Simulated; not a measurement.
# ScCuO2 (delafossite (3R) type): optical response by level

How does ScCuO2 (delafossite (3R) type) absorb light if electrons and holes don't interact? The runs, in order: HSE06 for the gap; optics with PBE on 8×8×8; optics with r2SCAN on 8×8×8; optics with PBE and scissors to the HSE06 gap on 8×8×8.

Computed with the unnamed code (plane waves, PAW; no local fields, no excitons, unless a step's input says otherwise).

**1. The structure to begin with**

The structure is trigonal, space group R-3m (No. 166). Conventional cell: a = 3.216 Å, b = 3.216 Å, c = 17.031 Å, α = 90.00°, β = 90.00°, γ = 120.00°. Cu (site symmetry -3m) has 2 O at 1.82 Å in its first shell of neighbours. Around Sc (site symmetry -3m) lie 6 O at 2.12 Å. O (site symmetry 3m) has 1 Cu at 1.82 Å and 3 Sc at 2.12 Å in its first shell of neighbours.

Structure file:

```
CELL_PARAMETERS angstrom
1.60793 0.92834 5.67687
-1.60793 0.92834 5.67687
0.00000 -1.85668 5.67687
ATOMIC_POSITIONS crystal
Cu 0.00000 0.00000 0.00000
Sc 0.50000 0.50000 0.50000
O 0.10696 0.10696 0.10696
O 0.89304 0.89304 0.89304
```

Cell and atoms come from an earlier r2SCAN relaxation. No spin polarisation is used; should the compound be magnetic, its bands and low-energy spectrum would differ.

**2. HSE06 levels at special points**

The input, input.yaml:

```yaml
crystal:
  lattice:
    - [1.6079294817, 0.9283385191, 5.676870175]
    - [-1.6079294817, 0.9283385191, 5.676870175]
    - [0.0, -1.8566770382, 5.676870175]
  atoms:
    - { symbol: Cu, position: [0.0, 0.0, 0.0] }
    - { symbol: Sc, position: [0.5, 0.5, 0.5] }
    - { symbol: O, position: [0.1069597852, 0.1069597852, 0.1069597852] }
    - { symbol: O, position: [0.8930402148, 0.8930402148, 0.8930402148] }
kpoints:
  mp_grid: { grid: [6, 6, 6] }
  band_path:
    path:
      - [0.0, 0.0, 0.0]
      - [0.5, 0.5, 0.5]
      - [0.8155052951, 0.1844947049, 0.5]
      - [0.5, -0.1844947049, 0.1844947049]
      - [0.5, 0.0, 0.0]
      - [0.3422473525, -0.3422473525, 0.0]
      - [0.6577526475, 0.0, 0.3422473525]
      - [0.5, 0.0, 0.5]
      - [0.0, 0.0, 0.5]
    npoints: 1
hamiltonian:
  xc: hse06
scf:
  occupations: { method: fixed }
  n_extra_bands: 5
output:
  forces: true
  stress: true
  eigenvalues: true
```

Started as:

```
$ dft run input.yaml --threads 4 --pin off --max-ram 3686MiB --backend cpu --events-out ev --progress --plain --runs-dir out
```

The log of the run:

```text
Warning: output.stress: scf.convergence.dr2_threshold = 1e-7 eV (the SCF's general default) is looser than the 4e-10 eV advised for a printed stress (1e-10 eV for each atom of the cell: 4). What an SCF threshold leaves in a stress goes as its square root, and in the free energy as the threshold itself, and one threshold admits the most on a small cell: of the crystals measured, under no hybrid functional and no lock of the moments, on runs that ended without the residual-converged pass, on stresses that held no estimate of that error, the worst erred by over 100 MPa in a component at 1e-7 eV an atom and by under 5 at 1e-10. Set scf.convergence.dr2_threshold to 4e-10 eV or tighter. The threshold is an SCF's pass mark: one that does not reach it within its budget of iterations ends unconverged, or closes short of it on a stop that the run arms, and scf.convergence.dr2_threshold's page says what that costs each kind of run
Warning: output.stress: scf.exx.energy_threshold = 1e-6 eV is looser than the 4e-8 eV advised for a stress under a hybrid functional (1e-8 eV for each atom of the cell: 4). Every SCF of the exchange loop can meet its threshold on dr2 while the loop round them stops early: no threshold on dr2 bounds what that leaves in the stress. Set scf.exx.energy_threshold to 4e-8 eV or tighter. The threshold is the loop's pass mark: a loop that does not reach it within its budget of cycles ends unconverged, and scf.exx.energy_threshold's page has the law
Warning: RAYON_NUM_THREADS=4 ignored (pool sized by the plan → 4); use --threads N
basis.fft_grid_basis auto: the FFT boxes are laid along the combinations [[1, 0, -1], [0, 1, -1], [0, 0, 1]] of the cell's own vectors, 3.216, 3.216 and 5.973 Å long. The dense box has 24×24×40 points. Along the cell's own vectors, as sized, it would have 40×40×40, 2.78 times as many. Of the 12 symmetry operations that the crystal satisfies within crystal.symmetry.tolerance (time reversal apart; of a slab, those that keep its plane) the dense box along the cell's own vectors carries 12, and the one as laid loses 8 of those. basis.fft_grid_basis: typed keeps the cell's own vectors: state it where this run's energies or levels are differenced outside the engine with another run's, or held beside a run that keeps those vectors.
scf.n_extra_bands = 5 over 21 filled bands (N_el = 42.0): the run solves 26 bands
Engine: dft, aarch64-unknown-linux-gnu
Pseudopotentials: kind: paw
Pseudopotential: Cu, paw, valence charge 19, recommended cutoff 420 eV (normal), Cu.paw
Pseudopotential: Sc, paw, valence charge 11, recommended cutoff 420 eV (normal), Sc.paw
Pseudopotential: O, paw, valence charge 6, recommended cutoff 420 eV (normal), O.paw
Functional definition: HSE06
  parameter a = 0.25
  parameter omega = 0.11/bohr
  exchange = pbe_x - a*pbe_x_sr(omega) + a*exact_x_sr(omega)
  correlation = pbe_c
davidson cushion auto → on  (no smearing: the cushion is to keep the highest requested band from converging to the state above it; pin scf.eigensolver.cushion to override)
Crystal: 4 atoms, lattice volume = 50.843 Å³
Basis set: ecut = 420 eV, 1003 PW (Γ), FFT grids on a1−a3, a2−a3, a3, exchange–correlation on 48×48×80 points (8 copies of the dense FFT grid, shifted against one another)
Bands: 26, of which v1, the nominal top of the filled ones, is band 21 counted from 1 (20 counted from 0)
Symmetry: 12 space group operations
Space group: R-3m (ITA 166), of the structure as read, at distance tolerance 3.7e-5 Å
k-points: 32 of 216
Non-local potential: Cu, projectors of the file, l = 0: 3, l = 1: 2, l = 2: 3, l = 3: 1
Non-local potential: Sc, projectors of the file, l = 0: 3, l = 1: 2, l = 2: 3, l = 3: 1
Non-local potential: O, projectors of the file, l = 0: 2, l = 1: 2, l = 2: 1
PAW form: soft (Blöchl's): semilocal exchange-correlation on the pseudo side does not see the compensation charge
PAW frozen core: Cu, regenerated for the run's functional, and the local potential with it (the file was generated under x = pbe(κ = 0.804, μ = 0.2195149727645171), c = pbe(β = 0.06672455060314922))
PAW frozen core: Sc, regenerated for the run's functional, and the local potential with it (the file was generated under x = pbe(κ = 0.804, μ = 0.2195149727645171), c = pbe(β = 0.06672455060314922))
PAW frozen core: O, regenerated for the run's functional, and the local potential with it (the file was generated under x = pbe(κ = 0.804, μ = 0.2195149727645171), c = pbe(β = 0.06672455060314922))
PAW one-centre angular grid: Cu, 590 points (default); XC on 64 Gauss nodes
PAW one-centre angular grid: Sc, 590 points (default); XC on 64 Gauss nodes
PAW one-centre angular grid: O, 110 points (default); XC on 96 Gauss nodes
Initial density: superposition of atomic densities (neutral atoms: chi_scale 0, normalization atom), corrected by the library's trained network
Initial wavefunctions: pseudopotential atomic-orbital guess
Functional: x = pbe(κ = 0.804, μ = 0.2195149727645171), c = pbe(β = 0.06672455060314922), warm-up for x = pbe(κ = 0.804, μ = 0.2195149727645171) + 0.25 (exact − pbe) at short range (hse, ω = 0.20786987370883472 Å⁻¹), c = pbe(β = 0.06672455060314922); HSE06 as pw.x's `hse` composes it (authors' and Libxc's form: `xc: wpbeh`)
SCF iter   1: F=—  HF=-9900.373802 eV  |F-HF|=—  |Δ(HF+E_count)|=         —  Δρ=1.34e-3  dr2=3.82e-4  ethr=1.77e-3  ⟨swp⟩=2.1  Hψ=5453  notcnv=0
preconditioner: auto → none  [insulator: Δε(μ)=2.218 eV  Ē_g=13.442 eV  n_scr=16 (ndim 8)  ℏωp=29.5 eV  f_vac=0.016]
SCF iter   2: F=—  HF=-9900.374498 eV  |F-HF|=—  |Δ(HF+E_count)|=   6.96e-4  Δρ=1.30e-3  dr2=5.40e-4  ethr=9.09e-7  ⟨swp⟩=4.2  Hψ=2976  notcnv=0  defer=2
SCF iter   3: F=-9900.374467 eV  HF=-9900.374475 eV  |F-HF|=7.53e-6  |Δ(HF+E_count)|=   2.31e-5  Δρ=6.62e-4  dr2=1.20e-4  ethr=9.09e-7  ⟨swp⟩=4.0  Hψ=2214  notcnv=0
SCF 1 stopped early in 3 iterations: F = -9900.374467 eV  dr2 = 1.20e-4
Initial density: handed on by an earlier stage of this run
Initial wavefunctions: those handed on with the density
Functional: x = pbe(κ = 0.804, μ = 0.2195149727645171) + 0.25 (exact − pbe) at short range (hse, ω = 0.20786987370883472 Å⁻¹), c = pbe(β = 0.06672455060314922); HSE06 as pw.x's `hse` composes it (authors' and Libxc's form: `xc: wpbeh`)
Exchange kernel: α = 0.2500, screened, ω = 0.2079 Å⁻¹, Wigner–Seitz truncation, v(0) = 1044.7287 eV·Å³, q-mesh 6×6×6, nearest image of the exchange supercell L = 19.30 Å, pair-density grid 20×20×40, without the augmentation charges, whose exchange is taken in its separable form by FFT convolution over the k-point mesh (the finest that the files' search goes to), smooth part of the exact exchange by density-matrix convolution
Frozen-core exchange: fock
SCF iter   1: F=—  HF=-9899.743508 eV  |F-HF|=—  |Δ(HF+E_count)|=         —  Δρ=3.79e-2  dr2=6.33e-1  ethr=2.86e-6  ⟨swp⟩=7.2  Hψ=4364  notcnv=0
preconditioner: auto → none  [insulator: Δε(μ)=4.316 eV  Ē_g=16.513 eV  n_scr=16 (ndim 8)  ℏωp=29.5 eV  f_vac=0.016]
SCF iter   2: F=—  HF=-9899.752389 eV  |F-HF|=—  |Δ(HF+E_count)|=   8.88e-3  Δρ=4.05e-2  dr2=6.02e-1  ethr=2.86e-6  ⟨swp⟩=5.0  Hψ=3860  notcnv=0
SCF iter   3: F=—  HF=-9899.604175 eV  |F-HF|=—  |Δ(HF+E_count)|=   1.48e-1  Δρ=8.64e-3  dr2=2.84e-2  ethr=2.86e-6  ⟨swp⟩=5.0  Hψ=3561  notcnv=0
SCF iter   4: F=—  HF=-9899.631391 eV  |F-HF|=—  |Δ(HF+E_count)|=   2.72e-2  Δρ=6.16e-3  dr2=1.70e-2  ethr=2.86e-6  ⟨swp⟩=3.9  Hψ=2739  notcnv=0
SCF iter   5: F=—  HF=-9899.627640 eV  |F-HF|=—  |Δ(HF+E_count)|=   3.75e-3  Δρ=7.51e-4  dr2=3.76e-4  ethr=2.86e-6  ⟨swp⟩=4.0  Hψ=2904  notcnv=0
SCF iter   6: F=—  HF=-9899.628566 eV  |F-HF|=—  |Δ(HF+E_count)|=   9.26e-4  Δρ=1.04e-3  dr2=3.99e-4  ethr=5.74e-7  ⟨swp⟩=3.8  Hψ=2420  notcnv=0
iter 7 solved again at ethr=4.65e-8 eV; its pass at ethr=5.74e-7 eV (dr2=1.95e-5 eV) is discarded
SCF iter   7: F=—  HF=-9899.628465 eV  |F-HF|=—  |Δ(HF+E_count)|=   1.01e-4  Δρ=2.40e-4  dr2=2.56e-5  ethr=4.65e-8  ⟨swp⟩=2.2  Hψ=4100  notcnv=0
SCF iter   8: F=-9899.628459 eV  HF=-9899.628459 eV  |F-HF|=3.32e-7  |Δ(HF+E_count)|=   5.24e-6  Δρ=6.31e-5  dr2=7.00e-6  ethr=4.65e-8  ⟨swp⟩=3.2  Hψ=2030  notcnv=0
SCF 2 stopped early in 8 iterations: F = -9899.628459 eV  dr2 = 7.00e-6
  Residual-converged pass: ⟨swp⟩=4.0  Hψ=2550  notcnv=0  max |occ|·‖R‖ = 6.6e-6 eV (tolerance 6.7e-6 eV)  dr2=7.03e-6  dr2_onsite=2.63e-7  max |Δocc| = 0.0e0
hybrid outer 1: dexx = +3.431e-2 eV, tail = 1.23e-4 eV
Exchange kernel: α = 0.2500, screened, ω = 0.2079 Å⁻¹, Wigner–Seitz truncation, v(0) = 1044.7287 eV·Å³, q-mesh 6×6×6, nearest image of the exchange supercell L = 19.30 Å, pair-density grid 20×20×40, without the augmentation charges, whose exchange is taken in its separable form by FFT convolution over the k-point mesh (the finest that the files' search goes to), smooth part of the exact exchange by density-matrix convolution
Frozen-core exchange: fock
SCF iter   1: F=—  HF=-9899.628187 eV  |F-HF|=—  |Δ(HF+E_count)|=         —  Δρ=2.58e-4  dr2=2.09e-5  ethr=1.46e-6  ⟨swp⟩=3.0  Hψ=1976  notcnv=0
preconditioner: auto → none  [insulator: Δε(μ)=3.594 eV  Ē_g=11.623 eV  n_scr=16 (ndim 8)  ℏωp=26.6 eV  f_vac=0.023]
SCF iter   2: F=—  HF=-9899.628185 eV  |F-HF|=—  |Δ(HF+E_count)|=   2.00e-6  Δρ=4.61e-5  dr2=9.80e-7  ethr=4.34e-8  ⟨swp⟩=3.8  Hψ=2387  notcnv=0
SCF iter   3: F=—  HF=-9899.628187 eV  |F-HF|=—  |Δ(HF+E_count)|=   2.30e-6  Δρ=4.63e-5  dr2=5.93e-7  ethr=1.34e-9  ⟨swp⟩=4.0  Hψ=2622  notcnv=0  defer=1
SCF iter   4: F=—  HF=-9899.628187 eV  |F-HF|=—  |Δ(HF+E_count)|=   1.02e-7  Δρ=8.40e-6  dr2=3.05e-8  ethr=1.28e-9  ⟨swp⟩=3.0  Hψ=1956  notcnv=0
SCF iter   5: F=—  HF=-9899.628187 eV  |F-HF|=—  |Δ(HF+E_count)|=   1.03e-7  Δρ=6.75e-6  dr2=1.74e-8  ethr=3.00e-11  ⟨swp⟩=4.6  Hψ=2713  notcnv=0  defer=1
SCF iter   6: F=—  HF=-9899.628187 eV  |F-HF|=—  |Δ(HF+E_count)|=   5.51e-9  Δρ=1.03e-6  dr2=1.14e-9  ethr=3.00e-11  ⟨swp⟩=3.0  Hψ=2171  notcnv=0
SCF iter   7: F=-9899.628187 eV  HF=-9899.628187 eV  |F-HF|=2.58e-10  |Δ(HF+E_count)|=   5.71e-9  Δρ=1.19e-6  dr2=5.64e-10  ethr=2.20e-12 (applied; sched 1.00e-12)  ⟨swp⟩=4.9  Hψ=2785  notcnv=0
SCF 3 converged in 7 iterations: F = -9899.628187 eV  dr2 = 5.64e-10
  Residual-converged pass: ⟨swp⟩=2.1  Hψ=1668  notcnv=0  max |occ|·‖R‖ = 6.0e-7 eV (tolerance 6.3e-7 eV)  dr2=5.66e-10  dr2_onsite=3.07e-10  max |Δocc| = 0.0e0
hybrid outer 2: dexx = +3.174e-6 eV, tail = 7.20e-8 eV, Δε = 7.74e-3 eV (about 2.30e-4 eV left of the loop's levels), ΔF = 2.69e-3 eV/Å (tail 1.09e-3)
Exchange kernel: α = 0.2500, screened, ω = 0.2079 Å⁻¹, Wigner–Seitz truncation, v(0) = 1044.7287 eV·Å³, q-mesh 6×6×6, nearest image of the exchange supercell L = 19.30 Å, pair-density grid 20×20×40, without the augmentation charges, whose exchange is taken in its separable form by FFT convolution over the k-point mesh (the finest that the files' search goes to), smooth part of the exact exchange by density-matrix convolution
Frozen-core exchange: fock
SCF iter   1: F=—  HF=-9899.628187 eV  |F-HF|=—  |Δ(HF+E_count)|=         —  Δρ=3.38e-6  dr2=3.59e-9  ethr=8.57e-10  ⟨swp⟩=3.8  Hψ=2015  notcnv=0
preconditioner: auto → none  [insulator: Δε(μ)=3.597 eV  Ē_g=11.624 eV  n_scr=16 (ndim 8)  ℏωp=26.6 eV  f_vac=0.023]
SCF iter   2: F=-9899.628187 eV  HF=-9899.628187 eV  |F-HF|=3.27e-10  |Δ(HF+E_count)|=  6.15e-10  Δρ=1.19e-6  dr2=1.27e-9  ethr=6.38e-12  ⟨swp⟩=3.6  Hψ=2509  notcnv=0
SCF 4 converged in 2 iterations: F = -9899.628187 eV  dr2 = 1.27e-9
  Residual-converged pass: ⟨swp⟩=2.1  Hψ=1697  notcnv=0  max |occ|·‖R‖ = 1.3e-6 eV (tolerance 1.3e-6 eV)  dr2=1.27e-9  dr2_onsite=1.40e-10  max |Δocc| = 0.0e0
hybrid outer 3: dexx = +2.448e-9 eV, tail = 2.84e-9 eV, Δε = 1.37e-4 eV (about 3.54e-5 eV left of the loop's levels), ΔF = 3.50e-4 eV/Å (tail 3.44e-4)
the search or the solves at the SCF's close seem to have found levels that the self-consistency loop had missed (the run counts 2). By its estimate they hold under 1e-12 electrons; where the run keeps them, the occupations were computed again with them
NSCF: frozen V_eff on 9 k-points
hybrid SCF converged: 3 outer / 17 inner (+3 warm-up), last move |dexx| = 2.45e-9 eV, tail = 2.84e-9 eV
Stability not checked: this state was not tested for a lower state beside it, because the functional holds exact exchange (a hybrid, or Hartree-Fock), whose exchange loop this test does not read (fock_operator; see scf.lower_state_search)
Free energy (F): -9899.628187 eV
Frozen-core exchange: fock
Harris-Foulkes:  -9899.628187 eV  (|F-HF|=3.27e-10)
Internal energy: -9899.628187 eV  (E = F + TS)
E sigma→0 (E₀):  -9899.628187 eV
Fermi energy:    8.716530 eV
--- Per-component energies (eV) ---
  E_band       = -732.421072
  E_kinetic    = 917.223387
  E_local      = -6617.009180  (includes V_loc(G=0)·N_el)
  E_nonlocal   = 574.416575
  E_hartree    = 2802.466343
  E_xc         = -274.648274
  E_vxc        = -345.273304  (∫ρ·V_xc dr)
  E_exx        = -182.196664  (= α·E_x^exact, valence–valence)
  E_paw        = -2829.036922  (= ΣΔE_a)
  E_vpaw       = -502.321290  (= ΣTr[D̂ρ^β])
  E_aug_tail   = 0.005130  (compensation charges beyond the density's cutoff)
  E_ewald      = -4290.407408
  E_core_change = -0.441175  (= ΣΔE_core)
  E_smearing   = -0.000000  (= −TS)
  E_closure    = -0.000000  (closes the sum)
  Σ components = -9899.628187   (vs F -9899.628187, Δ=0.00e0)
--- Forces (eV/Å), atoms counted from 1 ---
  atom   1  Cu    -0.00000000     0.00000000    -0.00000000
  atom   2  Sc     0.00000000     0.00000000    -0.00000000
  atom   3  O      0.00000000    -0.00000000     0.20928367
  atom   4  O      0.00000000     0.00000000    -0.20928367
  max |Σ_I F_I| component: 2.78e-17 eV/Å
--- Stress (GPa, compression-positive) ---
        0.414696       0.000000       0.000000
        0.000000       0.414696      -0.000000
        0.000000      -0.000000       1.536812
  P = ⅓ Tr σ = 0.7887 GPa (7.887 kbar)
--- Band table (eV; the first three rows and the last of 32) ---
  k-point 0: bands = ["-107.7239", "-63.6977", "-63.4640", "-63.4640", "-43.6830", "-20.9203", "-20.5306", "-20.5306", "-11.8141", "-10.4081", "1.6391", "3.7058", "3.7058", "5.3266", "5.6433", "6.2719", "6.2719", "6.5637", "6.5637", "7.0040", "7.0040", "12.7956", "13.8189", "13.8189", "14.7465", "17.0338"]
  k-point 1: bands = ["-107.7238", "-63.6979", "-63.4652", "-63.4644", "-43.6670", "-20.8752", "-20.7121", "-20.5600", "-11.5321", "-10.5398", "1.9551", "3.3766", "3.8602", "5.0386", "5.5569", "5.8795", "6.3198", "6.6511", "6.6858", "7.1402", "7.1471", "13.1499", "13.7197", "14.2097", "14.7064", "16.1439"]
  k-point 2: bands = ["-107.7237", "-63.6981", "-63.4676", "-63.4651", "-43.6346", "-21.0605", "-20.7717", "-20.6181", "-11.0619", "-10.7189", "2.5787", "3.1066", "3.9922", "4.2133", "5.2110", "5.2507", "6.2361", "6.9102", "7.3675", "7.3871", "7.6790", "13.0827", "14.0056", "14.5762", "14.8559", "16.1971"]
  k-point 31: bands = ["-107.7240", "-63.6977", "-63.4640", "-63.4640", "-43.6830", "-20.9235", "-20.5307", "-20.5307", "-11.6285", "-10.6473", "2.9663", "3.5647", "4.0394", "4.0394", "5.1919", "5.1919", "5.6972", "6.5668", "6.5668", "7.8808", "7.8808", "13.7918", "13.7918", "14.1951", "14.3751", "16.2523"]
```

Run time: 81 s. Hardware: 4 threads of Arm Neoverse V2, shared host; peak memory 2.5 GiB.

HSE06 puts the least direct gap over the mesh and the named points at 3.652 eV, and the least gap at 3.597 eV.

[end of part 1 of 3]
